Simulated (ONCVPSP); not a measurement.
# Pseudopotential generation for Cu: ONCV, LDA (Perdew-Wang 92)

Task: generate the file, and judge it by its errors in other configurations, its logarithmic derivatives, its ghosts and its cutoff.

Method: ONCVPSP 4.0.1.1 (patched build), LDA (Perdew-Wang 92), scalar-relativistic.

### Step 1. The design

The settings as typed:

```json
{
 "element": "copper (Cu, Z = 29)",
 "type": "optimised norm-conserving Vanderbilt (ONCV)",
 "frozen core": "[Ne]",
 "valence charge": "19",
 "reference configuration": "3s2 3p6 3d10 4s0.5 (charge +0.5)",
 "partial waves": "3s+4s: rc 1.20 bohr, ncon 5, nbas 9, qcut 11.6 1/bohr, 2 projectors; 3p: rc 0.80 bohr, ncon 4, nbas 8, qcut 11.9 1/bohr, 1 projector; 3d: rc 1.15 bohr, ncon 4, nbas 9, qcut 11.8 1/bohr, 2 projectors, debl 3 Ha",
 "local potential": "polynomial inside 0.65 bohr (lpopt 5, dvloc0 0 Ha)",
 "core correction": "Teter function, fcfact 2.25, rcfact 1.65"
}
```

### Step 2. The generation run

The input, Cu.dat:

```
# ATOM AND REFERENCE CONFIGURATION
# atsym  z   nc   nv     iexc    psfile
  Cu 29.00    3    4  -001012      upf
#
#   n    l    f
    1    0    2.00
    2    0    2.00
    2    1    6.00
    3    0    2.00
    3    1    6.00
    3    2   10.00
    4    0    0.50
#
# PSEUDOPOTENTIAL AND OPTIMIZATION
# lmax
    2
#
#   l,   rc,      ep,       ncon, nbas, qcut
    0    1.20    0.00    5    9   11.60
    1    0.80    0.00    4    8   11.90
    2    1.15    0.00    4    9   11.80
#
# LOCAL POTENTIAL
# lloc, lpopt,  rc(5),   dvloc0
    4    5    0.65    0.00
#
# VANDERBILT-KLEINMAN-BYLANDER PROJECTORs
# l, nproj, debl
    0    2    1.90
    1    1    0.70
    2    2    3.00
#
# MODEL CORE CHARGE
# icmod, fcfact, rcfact
    3    2.25    1.65
#
# LOG DERIVATIVE ANALYSIS
# epsh1, epsh2, depsh
   -6.00    5.00    0.04
#
# OUTPUT GRID
# rlmax, drl
    6.00    0.01
#
# TEST CONFIGURATIONS
# ncnf
    4
# nvcnf
#   n    l    f
    4
    3    0    2.00
    3    1    6.00
    3    2   10.00
    4    0    1.00
#
    4
    3    0    2.00
    3    1    6.00
    3    2   10.00
    4    0    0.00
#
    4
    3    0    2.00
    3    1    6.00
    3    2    9.00
    4    0    0.00
#
    4
    3    0    2.00
    3    1    6.00
    3    2    8.00
    4    0    0.00
#
```

Run with:

```
$ oncvpsp.x < Cu.dat > Cu.out
```

Output in Cu.out (without the consistency checks and plot data):

```text
ONCVPSP  (Optimized Norm-Conservinng Vanderbilt PSeudopotential)
scalar-relativistic version 4.0.1.1, modified

#   n    l    f        energy (Ha)
    1    0    2.00    -3.2477185E+02
    2    0    2.00    -3.9116353E+01
    2    1    6.00    -3.3826043E+01
    3    0    2.00    -4.3468320E+00
    3    1    6.00    -2.7995362E+00
    3    2   10.00    -3.4780637E-01
    4    0    0.50    -3.0830996E-01

Reference configufation results
  iterations    39
  all-electron total energy (Ha)   -1.65214225D+03

Begin loop to  construct optimized pseudo wave functions
and semi-local pseudopoentials for all angular momenta

Calculating optimized projector #   1

 for l=   0

    Fraction of norm inside rc  0.946061
    Optimizing pswf for qcut=  11.59 a_B^-1,  ecut=  67.14 Ha
    Residual kinetic energy error=  3.71D-06 Ha

    Energy error per electron        Cutoff
         Ha          eV             Ha
         0.01000     0.27211       37.17
         0.00100     0.02721       48.39
         0.00010     0.00272       56.66
         0.00001     0.00027       63.63

Calculating optimized projector #   2

 for l=   0

    Fraction of norm inside rc  0.037075
    Optimizing pswf for qcut=  11.59 a_B^-1,  ecut=  67.14 Ha
    Residual kinetic energy error=  1.09D-06 Ha

    Energy error per electron        Cutoff
         Ha          eV             Ha
         0.01000     0.27211       21.46
         0.00100     0.02721       39.79
         0.00010     0.00272       51.46
         0.00001     0.00027       59.90

Calculating optimized projector #   1

 for l=   1

    Fraction of norm inside rc  0.625388
    Optimizing pswf for qcut=  11.88 a_B^-1,  ecut=  70.59 Ha
    Residual kinetic energy error=  2.47D-04 Ha

    Energy error per electron        Cutoff
         Ha          eV             Ha
         0.01000     0.27211       33.70
         0.00100     0.02721       42.66
         0.00010     0.00272      163.70
         0.00001     0.00027      313.09

   Wellstate for l =  2  n =  5
     eigenvalue =   2.6522
     asymptotic potential =   3.1522
     half-point radius =  2.9022

Calculating optimized projector #   1

 for l=   2

    Fraction of norm inside rc  0.684646
    Optimizing pswf for qcut=  11.79 a_B^-1,  ecut=  69.53 Ha
    Residual kinetic energy error=  1.78D-04 Ha

    Energy error per electron        Cutoff
         Ha          eV             Ha
         0.01000     0.27211       54.07
         0.00100     0.02721       62.89
         0.00010     0.00272       88.16
         0.00001     0.00027      236.06

Calculating optimized projector #   2

 for l=   2

    Fraction of norm inside rc  0.063216
    Optimizing pswf for qcut=  11.79 a_B^-1,  ecut=  69.53 Ha
    Residual kinetic energy error=  2.71D-04 Ha

    Energy error per electron        Cutoff
         Ha          eV             Ha
         0.01000     0.27211       52.70
         0.00100     0.02721       63.88
         0.00010     0.00272       90.90
         0.00001     0.00027      258.40

Construct Vanderbilt / Kleinmman-Bylander projectors

B matrix Hermiticity error, ll=   0
   1   2    4.6099E-04

  Orthonormal projector coefficients  2.6350E+01  3.5884E+00

B matrix Hermiticity error, ll=   2
   1   2   -3.2502E-04

  Orthonormal projector coefficients -7.4485E+00 -4.6438E+00

Model core correction analysis
  based on d2Exc/dn_idn_j

d2excae - all-electron derivatives

   -4.104072D-02   -3.840712D-02   -2.758014D-02   -2.073271D-03
   -3.840723D-02   -3.691073D-02   -2.709877D-02   -2.555272D-03
   -2.758040D-02   -2.709894D-02   -2.444242D-02   -8.740053D-03
   -2.073251D-03   -2.555146D-03   -8.733147D-03   -4.224544D-02

d2excps - pseudofunction derivatives with no core correction

   -4.556930D-02   -4.166605D-02   -3.027569D-02   -2.450403D-03
   -4.166634D-02   -3.968341D-02   -3.017415D-02   -2.784584D-03
   -3.027597D-02   -3.017433D-02   -2.639309D-02   -8.794440D-03
   -2.450444D-03   -2.784467D-03   -8.787534D-03   -4.227382D-02

rms 2nd derivative error    2.333022E-03

rmatch, rhocmatch    0.3606   66.3630

Teter function model core charge with specified parameters

d2excps - pseudofunction derivatives with core correction

   -3.910821D-02   -3.729157D-02   -2.823882D-02   -2.076415D-03
   -3.729159D-02   -3.628767D-02   -2.843331D-02   -2.539913D-03
   -2.823895D-02   -2.843342D-02   -2.539530D-02   -8.686545D-03
   -2.076388D-03   -2.539783D-03   -8.679637D-03   -4.225177D-02

rms 2nd derivative error    8.644184E-04

Pseudoatom total energy -194.334509

Diagnostic tests using Vanderbilt-Kleinman-Bylander pseudopotentials
  1 or more projectors used as specified by nproj input data

   l    rcore       rmatch      e in        delta e   norm test  slope test

   0   1.2000741   1.2365110  -4.3468320   0.0000084   1.0002321   1.0002160
   0   1.2000741   1.2365110  -0.3083100   0.0000067   1.0000506   1.0000406

   1   0.8037914   0.8281963  -2.7995362  -0.0000910   0.9999924   1.0000541

   2   1.1508592   1.1858018  -0.3478064  -0.0000051   1.0001263   1.0001300
   2   1.1508592   1.1858018   2.6521936   0.0000518   1.0003448   1.0003448

 Testing for bound ghosts
   n   l    E NL Schr. Eq   E Basis Diag.   E Cutoff

   1   0       -4.346824       -4.346821    243.33
   2   0       -0.308303       -0.126447    243.33

   2   1       -2.799627       -2.794856    343.52

   3   2       -0.347811       -0.336508    334.52

 Testing for highly-localized positive-energy ghosts
       l    <radius>/rc     E Basis Diag.   E Cutoff

Test configuration 0

   n   l     f        eae           eps        diff
   1   0  2.0000 -324.77185203
   2   0  2.0000  -39.11635318
   2   1  6.0000  -33.82604311
   3   0  2.0000   -4.34683201   -4.34682357    8.44D-06
   3   1  6.0000   -2.79953617   -2.79962717   -9.10D-05
   3   2 10.0000   -0.34780637   -0.34781146   -5.09D-06
   4   0  0.5000   -0.30830996   -0.30830330    6.66D-06

    Total energies and differences
      AE_ref= -1.65214225D+03  AE_tst= -1.65214225D+03  dif=  0.00D+00
      PS_ref= -1.94334509D+02  PS_tst= -1.94334509D+02  dif= -5.34D-12
      PSP excitation error=  5.34D-12

Test configuration 1

   n   l     f        eae           eps        diff
   1   0  2.0000 -324.61996195
   2   0  2.0000  -38.96871653
   2   1  6.0000  -33.67802090
   3   0  2.0000   -4.19494765   -4.19516104   -2.13D-04
   3   1  6.0000   -2.64713068   -2.64746906   -3.38D-04
   3   2 10.0000   -0.19566612   -0.19563525    3.09D-05
   4   0  1.0000   -0.17853985   -0.17859342   -5.36D-05

    Total energies and differences
      AE_ref= -1.65214225D+03  AE_tst= -1.65226354D+03  dif= -1.21D-01
      PS_ref= -1.94334509D+02  PS_tst= -1.94455770D+02  dif= -1.21D-01
      PSP excitation error= -2.04D-05

Test configuration 2

   n   l     f        eae           eps        diff
   1   0  2.0000 -324.93950587
   2   0  2.0000  -39.27851046
   2   1  6.0000  -33.98869132
   3   0  2.0000   -4.51415194   -4.51387901    2.73D-04
   3   1  6.0000   -2.96742625   -2.96721399    2.12D-04
   3   2 10.0000   -0.51474213   -0.51479074   -4.86D-05

    Total energies and differences
      AE_ref= -1.65214225D+03  AE_tst= -1.65195377D+03  dif=  1.88D-01
      PS_ref= -1.94334509D+02  PS_tst= -1.94146043D+02  dif=  1.88D-01
      PSP excitation error=  1.54D-05

Test configuration 3

   n   l     f        eae           eps        diff
   1   0  2.0000 -325.56606652
   2   0  2.0000  -39.91728589
   2   1  6.0000  -34.62600406
   3   0  2.0000   -5.13741963   -5.13752000   -1.00D-04
   3   1  6.0000   -3.58579148   -3.58605473   -2.63D-04
   3   2  9.0000   -1.10195248   -1.10165498    2.97D-04

    Total energies and differences
      AE_ref= -1.65214225D+03  AE_tst= -1.65115671D+03  dif=  9.86D-01
      PS_ref= -1.94334509D+02  PS_tst= -1.93348947D+02  dif=  9.86D-01
      PSP excitation error= -1.30D-05

Test configuration 4

   n   l     f        eae           eps        diff
   1   0  2.0000 -326.33765681
   2   0  2.0000  -40.70874886
   2   1  6.0000  -35.41544802
   3   0  2.0000   -5.88589633   -5.88636967   -4.73D-04
   3   1  6.0000   -4.32660177   -4.32695402   -3.52D-04
   3   2  8.0000   -1.80999410   -1.80696167    3.03D-03

    Total energies and differences
      AE_ref= -1.65214225D+03  AE_tst= -1.64970991D+03  dif=  2.43D+00
      PS_ref= -1.94334509D+02  PS_tst= -1.91903406D+02  dif=  2.43D+00
      PSP excitation error=  1.24D-03
```

Wall time 5.3 s (1 thread of Neoverse-N1, shared host).

Partial waves on a coarse radial grid (AE all-electron, PS pseudo):

```
r (bohr)    3p AE   3p PS
   0.060  -0.4116  0.0316
   0.120  -0.6548  0.1221
   0.180  -0.5021  0.2607
   0.240  -0.1383  0.4329
   0.300   0.2708  0.6210
   0.360   0.6321  0.8055
   0.420   0.9079  0.9680
   0.480   1.0930  1.0958
   0.540   1.1981  1.1827
   0.600   1.2394  1.2266
   0.660   1.2326  1.2275
   0.720   1.1926  1.1918
   0.780   1.1309  1.1309
   0.840   1.0563  1.0563
   0.900   0.9752  0.9752
   0.960   0.8922  0.8922
   1.020   0.8104  0.8104
   1.080   0.7319  0.7319
   1.140   0.6578  0.6579
   1.200   0.5890  0.5890
   1.260   0.5257  0.5257
   1.320   0.4679  0.4679
   1.380   0.4155  0.4155
   1.440   0.3683  0.3683
   1.500   0.3259  0.3259
   1.560   0.2879  0.2879
```

Densities times 4π (e/bohr³); a dash where the program caps the true core:

```
r (bohr)  pseudo valence  true core  model core
   0.060           12.01          –       144.6
   0.180           26.87          –       111.5
   0.300           53.17      186.2       65.44
   0.420           74.26      23.39       28.29
   0.540           73.76      2.694        8.46
   0.660           55.41     0.2986       1.517
   0.780           34.16    0.03303      0.1078
   0.900           19.27   0.003658    0.000131
   1.020           10.96    0.00041    0.002809
   1.140           6.537  4.679e-05   0.0001991
   1.260           4.022  5.443e-06   0.0001091
   1.380           2.552  6.649e-07   7.166e-05
   1.500           1.674      1e-07   7.193e-07
```

### Step 3. Transferability, from the output's test configurations

The tests as a table, with energies relative to 3s2 3p6 3d10 4s0.5.

| valence configuration | charge | ΔE all-electron (eV) | error AE − PS (meV) |
| --- | --- | --- | --- |
| 3s2 3p6 3d10 4s1 | 0 | -3.300 | -0.6 |
| 3s2 3p6 3d10 4s0 | +1 | 5.129 | +0.4 |
| 3s2 3p6 3d9 4s0 | +2 | 26.818 | -0.4 |
| 3s2 3p6 3d8 4s0 | +3 | 66.187 | +34 |

### Step 4. Logarithmic derivatives

Taken from the files of the generation run. The phase is arctan(r·R′/R) of the radial function R, unwrapped, with energies in Ha. A pole is an energy at which the radial function vanishes at the test radius. The pseudo phase is shifted by a multiple of π to meet the all-electron one at the reference energy. Levels narrower than the energy grid can be missing from the poles. The last column is the largest difference on the grid between −0.5 and +0.5 Ha.

```tsv
channel	radius (bohr)	reference (Ha)	poles AE	poles PS	window around the reference with phases within 0.05 rad (Ha)	largest difference near zero (rad)
s	1.21	-0.31	-3.64	-3.64	the whole range	0.000
p	0.81	-2.80	3.13	2.90	the whole range	0.003
d	1.16	-0.35	0.94	0.94	the whole range	0.000
```

Phases (rad) along the scan:

```
E (Ha)    p AE    p PS    s AE    s PS
 -5.96   0.009  -0.002   0.827   0.827
 -5.40  -0.248  -0.257   0.283   0.283
 -4.84  -0.497  -0.502  -0.825  -0.825
 -4.28  -0.713  -0.715  -1.353  -1.353
 -3.72  -0.887  -0.887  -1.552  -1.552
 -3.16  -1.023  -1.023  -1.659  -1.659
 -2.60  -1.129  -1.129  -1.733  -1.733
 -2.04  -1.214  -1.214  -1.796  -1.796
 -1.48  -1.282  -1.283  -1.857  -1.857
 -0.92  -1.338  -1.339  -1.924  -1.924
 -0.36  -1.385  -1.387  -2.004  -2.004
  0.20  -1.424  -1.427  -2.108  -2.108
  0.76  -1.459  -1.463  -2.255  -2.255
  1.32  -1.490  -1.495  -2.476  -2.476
  1.88  -1.517  -1.524  -2.811  -2.811
  2.44  -1.542  -1.550  -3.251  -3.252
  3.00  -1.565  -1.575  -3.670  -3.672
  3.56  -1.587  -1.599  -3.970  -3.971
  4.12  -1.608  -1.622  -4.164  -4.165
  4.68  -1.628  -1.645  -4.292  -4.294
```

### Step 5. Convergence and ghost test

From the same output: the cutoffs (Ha) at which the residual kinetic energy of the hardest occupied pseudo-wave falls to 1 and 0.1 mHa per electron are 63 Ha and 164 Ha.

The program's own ghost test: no bound ghost flagged; no localised positive-energy state flagged.

Cutoff (Ha) at which the first wave of each channel reaches a given error (Ha per electron):

```
  error     s      p      d
1.0e-02  37.2   33.7   54.1
3.2e-03  43.2   38.2   58.7
1.0e-03  48.4   42.7   62.9
3.2e-04  52.9   66.0   67.3
1.0e-04  56.7  163.7   88.2
3.2e-05  60.3  282.5  205.2
1.0e-05  63.6  313.1  236.1
```

### Step 6. Outcome

```
                                                quantity                         value
  cutoffs for 1 and 0.1 mHa per electron, occupied waves              63 Ha and 164 Ha
                                            bound ghosts                    none found
                                          GHOST(+) flags            none at low energy
                            largest test error (AE − PS)  +34 meV, for 3s2 3p6 3d8 4s0
largest phase difference near zero energy, channels read                     0.003 rad
 rms error of d²Exc/dn², without and with the model core             2.33 and 0.86 mHa
```

What this shows: The worst unpolarised test, 3s2 3p6 3d8 4s0, is off by 34 meV on 66.2 eV; by total energies transferability rates as fair. That test lies far up in energy; among those under 40 eV, nearer to bonding, the largest error is 0.6 meV. It counts as hard, with 63 Ha needed at the looser tolerance. The tighter tolerance needs 164 Ha, and converged work needs a cutoff nearer that. At the looser tolerance the 3d wave is the slowest; 3s needs 48 Ha. No bound ghost shows below the valence levels. Near zero energy the phases of the channels with partial waves agree within 0.003 rad. All of this concerns the isolated atom, not yet a solid.
